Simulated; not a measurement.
# CsTlO: element swaps in one structure

Computed with an electronic-structure code (DFT PBE, scalar-relativistic, plane waves, PAW, unless a step's input says otherwise).

**1. Starting point**

Symmetry: C2/m, No. 12, monoclinic system. Conventional cell: a = 14.502 Å, b = 3.877 Å, c = 6.713 Å, α = 90.00°, β = 106.41°, γ = 90.00°. Cs (site symmetry m) is surrounded by 3 O at 2.98 to 3.06 Å. Tl (site symmetry m) has 3 O at 2.37 to 2.52 Å as nearest neighbours. Around O (site symmetry m) lie 3 Tl at 2.37 to 2.52 Å and 3 Cs at 2.98 to 3.06 Å.

As a file:

```cif
data_structure
_symmetry_space_group_name_H-M 'C2/m'
_symmetry_Int_Tables_number 12
_cell_length_a 14.5024
_cell_length_b 3.8771
_cell_length_c 6.7131
_cell_angle_alpha 90.000
_cell_angle_beta 106.408
_cell_angle_gamma 90.000
_cell_volume 362.09
loop_
_atom_site_label
_atom_site_type_symbol
_atom_site_symmetry_multiplicity
_atom_site_Wyckoff_symbol
_atom_site_fract_x
_atom_site_fract_y
_atom_site_fract_z
_atom_site_occupancy
Cs1 Cs 4 i 0.12394 0.00000 0.34208 1
Tl1 Tl 4 i 0.34825 0.00000 0.14175 1
O1 O 4 i 0.25002 0.50000 0.20689 1
```

It goes back to a database entry, which need not be the stable form.

This cell was relaxed beforehand with the same method: volume 30.17 Å³/atom, gap on the mesh 1.46 eV.

**2. O → S, Tl → B: the starting cell**

The start of CsBS: fractional positions of relaxed CsTlO, cell scaled by 0.967 to suit the new radii.

**3. Quick check of gap, pressure and forces (CsBS)**

input.yaml reads:

```yaml
crystal:
  lattice:
    - [7.0094037271, -1.8739161628, -0.0040810923]
    - [7.0094037271, 1.8739161628, -0.0040810923]
    - [-1.8294423411, 0.0, 6.2260129722]
  atoms:
    - { symbol: Cs, position: [0.1239445808, 0.1239445808, 0.3420814715] }
    - { symbol: Cs, position: [0.8760554192, 0.8760554192, 0.6579185285] }
    - { symbol: B, position: [0.3482460946, 0.3482460946, 0.1417468182] }
    - { symbol: B, position: [0.6517539054, 0.6517539054, 0.8582531818] }
    - { symbol: S, position: [0.750022666, 0.750022666, 0.2068879888] }
    - { symbol: S, position: [0.249977334, 0.249977334, 0.7931120112] }
basis:
  ecutwfc: 420
kpoints:
  mp_grid: { grid: [6, 6, 4] }
hamiltonian:
  xc: pbe
scf:
  occupations: { method: gaussian, width: 0.1 }
output:
  forces: true
  stress: true
  eigenvalues: true
```

What time and memory should one allow on 1 thread of an x86-64 CPU, shared host?

About 9.7 s, with a peak of 0.59 GiB.
